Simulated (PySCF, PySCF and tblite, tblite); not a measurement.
# C₅H₈FNO₂: a path driven as rotation about a bond, and NMR exchange

How fast is rotation about a bond in C₅H₈FNO₂ (`C=C(F)NC(=O)COC`), and when do the exchanging lines merge?

Computed with tblite 0.8.0 (tight binding) and PySCF 2.14.0 (DFT, with response routines of our own); each step states its level. Atoms count from 0 throughout.

## Step 1: The molecule as given

17 atoms, charge 0, multiplicity 1; geometry from: force field or distance geometry start.

Bonds of the start (Å): C0–C1 1.34, C0–H10 1.07, C0–H9 1.09, C1–F2 1.35, C1–N3 1.36, C4–C6 1.53, C4–O5 1.22, C6–H12 1.11, C6–H13 1.09, C6–O7 1.42, C8–H14 1.11, C8–H15 1.11, C8–H16 1.09, N3–C4 1.38, N3–H11 1.02, O7–C8 1.42.

## Step 2: GFN2-xTB relaxation, start minimum

The job: settings as JSON, then the geometry in Å.

```
{"job": {"xc": "GFN2-xTB", "basis": "xTB", "kind": "relax"}, "charge": 0, "multiplicity": 1}
C      3.371400    -0.018600     0.040600
C      2.273300    -0.609400    -0.462800
F      2.488500    -1.620200    -1.334300
N      0.981600    -0.306300    -0.162800
C      0.474600     0.642300     0.707000
O      1.119600     1.435800     1.373900
C     -1.055400     0.641500     0.733100
O     -1.600100    -0.356600    -0.120200
C     -3.023400    -0.357800    -0.078200
H      3.312600     0.795800     0.759800
H      4.343900    -0.345400    -0.274700
H      0.273900    -0.878700    -0.625600
H     -1.369900     0.443800     1.779400
H     -1.397900     1.626700     0.415000
H     -3.420700     0.619900    -0.413700
H     -3.383000    -0.570700     0.946000
H     -3.396000    -1.130100    -0.748800
```

Launch:

```console
$ OMP_NUM_THREADS=1 python ens_run.py task.json out
```

This one command runs the whole study; its stages follow in the order run.

The program printed:

```text
step      E/eV     max force
  0    -831.19939    2.783
  1    -831.26117    1.901
  2    -831.30467    0.643
  3    -831.32493    0.497
  4    -831.34375    0.414
  5    -831.34957    0.262
  6    -831.35274    0.176
  7    -831.35460    0.138
  8    -831.35617    0.108
  9    -831.35711    0.067
 10    -831.35765    0.045
 11    -831.35785    0.026
 12    -831.35798    0.030
 13    -831.35813    0.029
 14    -831.35831    0.041
 15    -831.35851    0.042
 16    -831.35869    0.031
 17    -831.35884    0.024
 18    -831.35894    0.028
 19    -831.35900    0.027
 20    -831.35906    0.021
 21    -831.35911    0.022
 22    -831.35916    0.020
 23    -831.35919    0.014
 24    -831.35922    0.012
 25    -831.35923    0.009
 26    -831.35925    0.009
 27    -831.35926    0.010
 28    -831.35927    0.010
 29    -831.35929    0.011
 30    -831.35931    0.009
 31    -831.35932    0.011
 32    -831.35934    0.010
 33    -831.35935    0.008
 34    -831.35936    0.008
 35    -831.35937    0.008
 36    -831.35937    0.008
 37    -831.35938    0.006
 38    -831.35938    0.007
 39    -831.35939    0.007
 40    -831.35940    0.006
 41    -831.35941    0.006
 42    -831.35941    0.006
 43    -831.35942    0.008
 44    -831.35942    0.008
 45    -831.35943    0.006
 46    -831.35943    0.004
 47    -831.35944    0.003
```

Gain 0.160 eV; displacement 0.04 Å root mean square.

## Step 3: Relaxed scan, rotation

The job: settings as JSON, then the geometry in Å.

```
{"job": {"xc": "GFN2-xTB", "basis": "xTB", "coordinate": [["t", [0, 1, 3, 4], 0.25], ["t", [0, 1, 3, 11], 0.25], ["t", [2, 1, 3, 4], 0.25], ["t", [2, 1, 3, 11], 0.25]], "kind": "drive"}, "charge": 0, "multiplicity": 1}
C      3.378173    -0.009025     0.047358
C      2.292243    -0.587754    -0.430961
F      2.377177    -1.602368    -1.323591
N      0.960767    -0.318396    -0.157864
C      0.473048     0.627178     0.684973
O      1.141313     1.392910     1.338210
C     -1.052381     0.640482     0.738374
O     -1.604813    -0.340266    -0.105272
C     -3.012124    -0.358631    -0.081352
H      3.296105     0.793014     0.753551
H      4.349252    -0.338761    -0.268926
H      0.275912    -0.889269    -0.640607
H     -1.355177     0.478538     1.784280
H     -1.391569     1.647098     0.449401
H     -3.425228     0.599597    -0.416100
H     -3.387187    -0.574876     0.925382
H     -3.322510    -1.147441    -0.763211
```

The program printed:

```text
point  coordinate     E/eV
  0     14.700     -831.34432
  1     29.500     -831.30211
  2     44.400     -831.25318
  3     59.400     -831.18554
  4     74.500     -831.12376
  5     89.700     -831.07785
  6    105.000     -831.07643
  7    120.100     -831.08706
  8    135.200     -831.11312
  9    150.100     -831.13302
 10    165.100     -831.15273
 11    179.900     -831.15446
```

The highest point is number 6, 6.2 kcal/mol above the first.

## Step 4: Nudged elastic band, leg 1

The job, as its differences from that of step 3:

```diff
@@ -1,2 +1,2 @@
-{"job": {"xc": "GFN2-xTB", "basis": "xTB", "coordinate": [["t", [0, 1, 3, 4], 0.25], ["t", [0, 1, 3, 11], 0.25], ["t", [2, 1, 3, 4], 0.25], ["t", [2, 1, 3, 11], 0.25]], "kind": "drive"}, "charge": 0, "multiplicity": 1}
+{"job": {"xc": "GFN2-xTB", "basis": "xTB", "kind": "neb"}, "charge": 0, "multiplicity": 1}
 C      3.378173    -0.009025     0.047358
```

The program printed:

```text
image   E - E0 / eV
  0       0.0000
  1       0.0876
  2       0.2122
  3       0.2934
  4       0.2562
  5       0.2121
  6       0.1924
```

The highest point is number 3, 6.8 kcal/mol above the first.

## Step 5: Saddle search, leg 1

The job: settings as JSON, then the geometry in Å.

```
{"job": {"xc": "GFN2-xTB", "basis": "xTB", "kind": "saddle"}, "charge": 0, "multiplicity": 1}
C      3.374890    -0.700257     0.104649
C      2.343832    -0.223548    -0.562560
F      2.501216     0.257398    -1.817373
N      1.017701    -0.167674    -0.119767
C      0.375895     1.005929     0.143824
O      0.918750     2.077173     0.233403
C     -1.120333     0.821562     0.383829
O     -1.563375    -0.418855    -0.113872
C     -2.960855    -0.570494    -0.045087
H      3.253865    -1.076732     1.101431
H      4.355718    -0.711333    -0.332490
H      0.425396    -0.980196    -0.238396
H     -1.304131     0.898016     1.467835
H     -1.646326     1.655182    -0.102110
H     -3.470810     0.224256    -0.601307
H     -3.310763    -0.556720     0.993606
H     -3.190670    -1.533707    -0.495614
```

The program printed:

```text
step      E/eV     max force
  0    -831.06600   0.0227
  1    -831.06914   0.0900
  2    -831.06705   0.0267
  3    -831.06822   0.0183
  4    -831.07061   0.0540
  5    -831.06895   0.0160
  6    -831.07055   0.0127
  7    -831.07253   0.0516
  8    -831.07135   0.0114
  9    -831.07233   0.0193
 10    -831.07333   0.0289
 11    -831.07415   0.0151
 12    -831.07515   0.0333
 13    -831.07585   0.0598
 14    -831.07637   0.0534
 15    -831.07670   0.0778
 16    -831.07678   0.0022
lowest wavenumbers (cm-1): -66.0 53.8 65.8 102.4 108.9 191.2
```

Point group C1; 1 imaginary mode, 66i cm⁻¹, carried by F2, C0, O5. Steps downhill from it reached both ends.

## Step 6: Saddle search, other pyramid

The job: settings as JSON, then the geometry in Å.

```
{"job": {"xc": "GFN2-xTB", "basis": "xTB", "kind": "saddle"}, "charge": 0, "multiplicity": 1}
C      3.311745    -0.773863     0.098041
C      2.362589    -0.164946    -0.583056
F      2.648014     0.472394    -1.741547
N      1.005087    -0.108497    -0.251758
C      0.169844    -1.180846    -0.323324
O      0.460765    -2.246482    -0.803661
C     -1.218295    -0.892261     0.242595
O     -1.306812     0.420276     0.743287
C     -2.571062     0.717325     1.286128
H      3.086527    -1.273158     1.020250
H      4.327349    -0.772705    -0.250655
H      0.635229     0.717184     0.201717
H     -1.952624    -1.059421    -0.559885
H     -1.418118    -1.631121     1.033406
H     -2.807523     0.052595     2.124722
H     -3.357715     0.626034     0.528507
H     -2.522825     1.745351     1.638977
```

The program printed:

```text
step      E/eV     max force
  0    -831.09908   0.2460
  1    -831.10800   0.1461
  2    -831.10395   0.1861
  3    -831.09580   0.2152
  4    -831.08633   0.2136
  5    -831.07453   0.3845
  6    -831.08728   0.1041
  7    -831.08587   0.0685
  8    -831.08219   0.0994
  9    -831.07797   0.1152
 10    -831.07411   0.3686
 11    -831.07795   0.0402
 12    -831.07712   0.0384
 13    -831.07663   0.0610
 14    -831.07676   0.0177
 15    -831.07678   0.0068
 16    -831.07678   0.0000
lowest wavenumbers (cm-1): -66.2 53.6 65.8 102.3 109.0 191.2
```

Point group C1; 1 imaginary mode, 66i cm⁻¹, carried by F2, C0, O5. Steps downhill from it reached both ends.

## Step 7: Shieldings, start: PBE0/pcSseg-1

The job: settings as JSON, then the geometry in Å.

```
{"job": {"kind": "nmr", "xc": "PBE0", "basis": "pcSseg-1", "pop": false}, "charge": 0, "multiplicity": 1}
C      3.378173    -0.009025     0.047358
C      2.292243    -0.587754    -0.430961
F      2.377177    -1.602368    -1.323591
N      0.960767    -0.318396    -0.157864
C      0.473048     0.627178     0.684973
O      1.141313     1.392910     1.338210
C     -1.052381     0.640482     0.738374
O     -1.604813    -0.340266    -0.105272
C     -3.012124    -0.358631    -0.081352
H      3.296105     0.793014     0.753551
H      4.349252    -0.338761    -0.268926
H      0.275912    -0.889269    -0.640607
H     -1.355177     0.478538     1.784280
H     -1.391569     1.647098     0.449401
H     -3.425228     0.599597    -0.416100
H     -3.387187    -0.574876     0.925382
H     -3.322510    -1.147441    -0.763211
```

The program printed:

```text
coarse grid: 14712 points
cycle   1  E = -499.4751141261  dE =  1.543e+00  |g| = 1.060e+00  |ddm| = 3.655e+00
cycle   2  E = -498.8434528425  dE =  6.317e-01  |g| = 2.079e+00  |ddm| = 2.432e+00
cycle   3  E = -499.6760432226  dE = -8.326e-01  |g| = 2.877e-01  |ddm| = 1.860e+00
cycle   4  E = -499.6902794932  dE = -1.424e-02  |g| = 1.065e-01  |ddm| = 2.773e-01
cycle   5  E = -499.6921249530  dE = -1.845e-03  |g| = 2.535e-02  |ddm| = 7.892e-02
cycle   6  E = -499.6922506640  dE = -1.257e-04  |g| = 6.350e-03  |ddm| = 2.136e-02
cycle   7  E = -499.6922567186  dE = -6.055e-06  |g| = 2.065e-03  |ddm| = 4.521e-03
final grid: 144032 points
cycle   8  E = -499.7713172201  dE = -2.073e-05  |g| = 1.626e-02  |ddm| = 2.735e-02
cycle   9  E = -499.7712102590  dE =  1.070e-04  |g| = 2.915e-02  |ddm| = 2.862e-02
cycle  10  E = -499.7713642520  dE = -1.540e-04  |g| = 3.405e-03  |ddm| = 2.024e-02
cycle  11  E = -499.7713663916  dE = -2.140e-06  |g| = 4.590e-04  |ddm| = 2.380e-03
cycle  12  E = -499.7713664281  dE = -3.658e-08  |g| = 1.555e-04  |ddm| = 4.932e-04
cycle  13  E = -499.7713664332  dE = -5.059e-09  |g| = 3.563e-05  |ddm| = 1.527e-04
cycle  14  E = -499.7713664335  dE = -2.555e-10  |g| = 1.283e-05  |ddm| = 3.208e-05
converged SCF energy = -499.7713664335

GIAO shielding tensors (ppm)
atom      isotropic    diamagn.    paramagn.     s11        s22        s33       span
  0 C      107.905     257.035    -149.129     29.782    125.570    168.364    138.582
  1 C       25.455     246.388    -220.933    -75.675     71.600     80.441    156.116
  2 F      270.615     475.024    -204.409    211.395    261.699    338.750    127.355
  3 N      116.769     339.525    -222.755      2.216    168.220    179.873    177.657
  4 C       20.262     248.137    -227.875    -73.202     43.384     90.605    163.807
  5 O      -89.361     400.402    -489.764   -423.597   -215.617    371.130    794.727
  6 C      111.069     248.600    -137.531     86.399     90.947    155.860     69.461
  7 O      323.664     403.057     -79.393    280.065    328.839    362.088     82.024
  8 C      126.108     241.291    -115.182     95.738     98.630    183.957     88.220
  9 H       26.103      32.325      -6.222     22.107     26.611     29.591      7.483
 10 H       27.276      26.910       0.365     24.922     25.506     31.399      6.477
 11 H       23.973      37.363     -13.390     16.406     23.518     31.993     15.587
 12 H       27.829      30.360      -2.532     24.615     27.088     31.783      7.167
 13 H       27.827      30.643      -2.816     24.615     27.085     31.781      7.166
 14 H       28.244      27.688       0.556     24.627     25.654     34.452      9.825
 15 H       28.245      27.493       0.752     24.628     25.655     34.451      9.823
 16 H       27.706      28.273      -0.567     23.501     25.520     34.096     10.595
```

Wall time 28 s (1 thread of Arm Neoverse V2, shared host); peak memory 0.85 GiB.

Key values: HOMO -6.80 eV, LUMO -0.28 eV; dipole 3.98 D.

## Step 8: Shieldings, saddle of leg 1: PBE0/pcSseg-1

The job: settings as JSON, then the geometry in Å.

```
{"job": {"kind": "nmr", "xc": "PBE0", "basis": "pcSseg-1", "pop": false}, "charge": 0, "multiplicity": 1}
C      3.311745    -0.773863     0.098041
C      2.362589    -0.164946    -0.583056
F      2.648014     0.472394    -1.741547
N      1.005087    -0.108497    -0.251758
C      0.383261     1.024441     0.175406
O      0.945000     2.054621     0.447652
C     -1.127435     0.856398     0.316947
O     -1.538857    -0.435350    -0.061735
C     -2.930023    -0.621980     0.043478
H      3.086527    -1.273158     1.020250
H      4.327349    -0.772705    -0.250655
H      0.404687    -0.893832    -0.468441
H     -1.394780     1.065210     1.363886
H     -1.609983     1.623633    -0.307332
H     -3.472762     0.075152    -0.604953
H     -3.270225    -0.483831     1.076108
H     -3.130196    -1.643687    -0.272292
```

The program printed:

```text
coarse grid: 14712 points
cycle   1  E = -499.4712512386  dE =  1.521e+00  |g| = 1.054e+00  |ddm| = 3.643e+00
cycle   2  E = -498.8654082295  dE =  6.058e-01  |g| = 2.055e+00  |ddm| = 2.532e+00
cycle   3  E = -499.6678413572  dE = -8.024e-01  |g| = 2.848e-01  |ddm| = 1.929e+00
cycle   4  E = -499.6817431086  dE = -1.390e-02  |g| = 1.060e-01  |ddm| = 2.773e-01
cycle   5  E = -499.6835689050  dE = -1.826e-03  |g| = 2.476e-02  |ddm| = 8.019e-02
cycle   6  E = -499.6836904475  dE = -1.215e-04  |g| = 6.494e-03  |ddm| = 2.174e-02
cycle   7  E = -499.6836965984  dE = -6.151e-06  |g| = 2.258e-03  |ddm| = 4.954e-03
final grid: 144032 points
cycle   8  E = -499.7632287595  dE = -2.057e-05  |g| = 1.629e-02  |ddm| = 2.617e-02
cycle   9  E = -499.7631215663  dE =  1.072e-04  |g| = 2.917e-02  |ddm| = 2.917e-02
cycle  10  E = -499.7632758415  dE = -1.543e-04  |g| = 3.395e-03  |ddm| = 2.078e-02
cycle  11  E = -499.7632779537  dE = -2.112e-06  |g| = 4.657e-04  |ddm| = 2.427e-03
cycle  12  E = -499.7632779908  dE = -3.710e-08  |g| = 1.532e-04  |ddm| = 4.931e-04
cycle  13  E = -499.7632779956  dE = -4.854e-09  |g| = 3.146e-05  |ddm| = 1.468e-04
cycle  14  E = -499.7632779958  dE = -2.012e-10  |g| = 1.065e-05  |ddm| = 3.116e-05
converged SCF energy = -499.7632779958

GIAO shielding tensors (ppm)
atom      isotropic    diamagn.    paramagn.     s11        s22        s33       span
  0 C       88.410     255.466    -167.056     -7.046    112.532    159.744    166.790
  1 C       22.468     244.396    -221.928    -82.964     66.417     83.952    166.916
  2 F      237.619     473.675    -236.056    166.601    254.480    291.776    125.174
  3 N      124.895     335.716    -210.821     17.205    160.726    196.755    179.550
  4 C       17.295     247.510    -230.214    -77.417     40.859     88.444    165.861
  5 O      -82.779     399.143    -481.922   -392.491   -219.739    363.895    756.386
  6 C      110.814     248.983    -138.169     84.947     91.304    156.191     71.244
  7 O      322.085     403.119     -81.033    277.224    327.747    361.286     84.062
  8 C      125.965     241.372    -115.407     95.619     98.381    183.895     88.276
  9 H       26.998      32.253      -5.255     24.591     25.292     31.109      6.518
 10 H       26.695      26.979      -0.284     24.107     24.971     31.007      6.899
 11 H       24.102      37.234     -13.133     16.758     23.971     31.576     14.818
 12 H       27.879      30.611      -2.732     24.752     27.061     31.823      7.071
 13 H       27.875      30.314      -2.439     24.797     27.032     31.797      7.000
 14 H       28.274      27.567       0.707     24.606     25.805     34.411      9.805
 15 H       28.273      27.755       0.518     24.608     25.767     34.443      9.835
 16 H       27.745      28.403      -0.657     23.633     25.487     34.116     10.483
```

Run time: 35 s. Hardware: 1 thread of Arm Neoverse V2, shared host; peak memory 0.86 GiB.

This run: HOMO -7.56 eV, LUMO 0.04 eV; dipole 4.59 D.

The fields below are evaluated on a grid from the run's orbitals.

Frontier orbitals at PBE0/pcSseg-1, with the share of their density that lies nearest to each atom:

| orbital | energy (eV) | lies on |
| --- | --- | --- |
| HOMO | -7.56 | O5 29 %; C0 23 %; C1 15 % |
| LUMO | 0.04 | C1 26 %; C0 20 %; C4 14 % |

ELF in a plane through or near 8 of the atoms.

Ten even steps from ' ' (0.00) to '@' (1.00):
```
                                                        
                                                        
                                                        
                                      ..                
                ..                  **@@@@++            
            ..----::                ##@@@@%%..          
        --====++**--    ****  ::==..++@@@@**..          
      **@@@@%%**##++  ::@@@@  ++%%++==**##::            
      @@@@@@@@==%%##--++@@@@  **##++**%%::::            
      %%@@@@%%**%%::%%--::++  --++++**==##++..          
      --%%##++**%%==%%==****::--%%**..==##++..          
            ..::++==..--**::@@##..**..  ..::            
                ..    ::==--%%####@@**                  
                    ==**%%##----@@@@%%                  
                  ::##%%####..  **%%**                  
                  ..**##%%##--  ..--..                  
                    ..--====..                          
                        ....                            
                                                        
                                                        
```
The map spans 13.9 Å across and 9.4 Å up, centred on the molecule. Atoms in the plane (x, y in Å): N3 (-1.0, 0.1), C4 (-0.3, -1.0), C6 (1.2, -0.8), O7 (1.5, 0.5), C8 (2.9, 0.7), H10 (-4.4, 0.6), H11 (-0.5, 0.9), H16 (3.0, 1.8).

log10 of the density (e/Å³) in the same plane.

Ten even steps from '0' (-4.0) to '9' (2.1):
```
0000000000000000000000000000
0000000000000000000000000000
0000000000000000000100000000
0000000110000000012221000000
0000122222100001123443200000
0001233333222222334554310000
0012344554344444545665310000
0013456665455545666765321000
0023566666566656776965421000
0013566677677656776665421000
0013455666677656765555321000
0001234455566766765443310000
0001123344456766765332200000
0000012234567655665321100000
0000000123567654444210000000
0000000013566543333210000000
0000000002344432111000000000
0000000001233321000000000000
0000000000001000000000000000
0000000000000000000000000000
```
The map spans 13.9 Å across and 9.4 Å up, centred on the molecule. Atoms in the plane (x, y in Å): N3 (-1.0, 0.1), C4 (-0.3, -1.0), C6 (1.2, -0.8), O7 (1.5, 0.5), C8 (2.9, 0.7), H10 (-4.4, 0.6), H11 (-0.5, 0.9), H16 (3.0, 1.8).

On the surface of density 0.002 e/bohr³ the electrostatic potential runs from -1.97 V near O5 to 1.50 V near H11.

(Continued in part 2 of 2.)
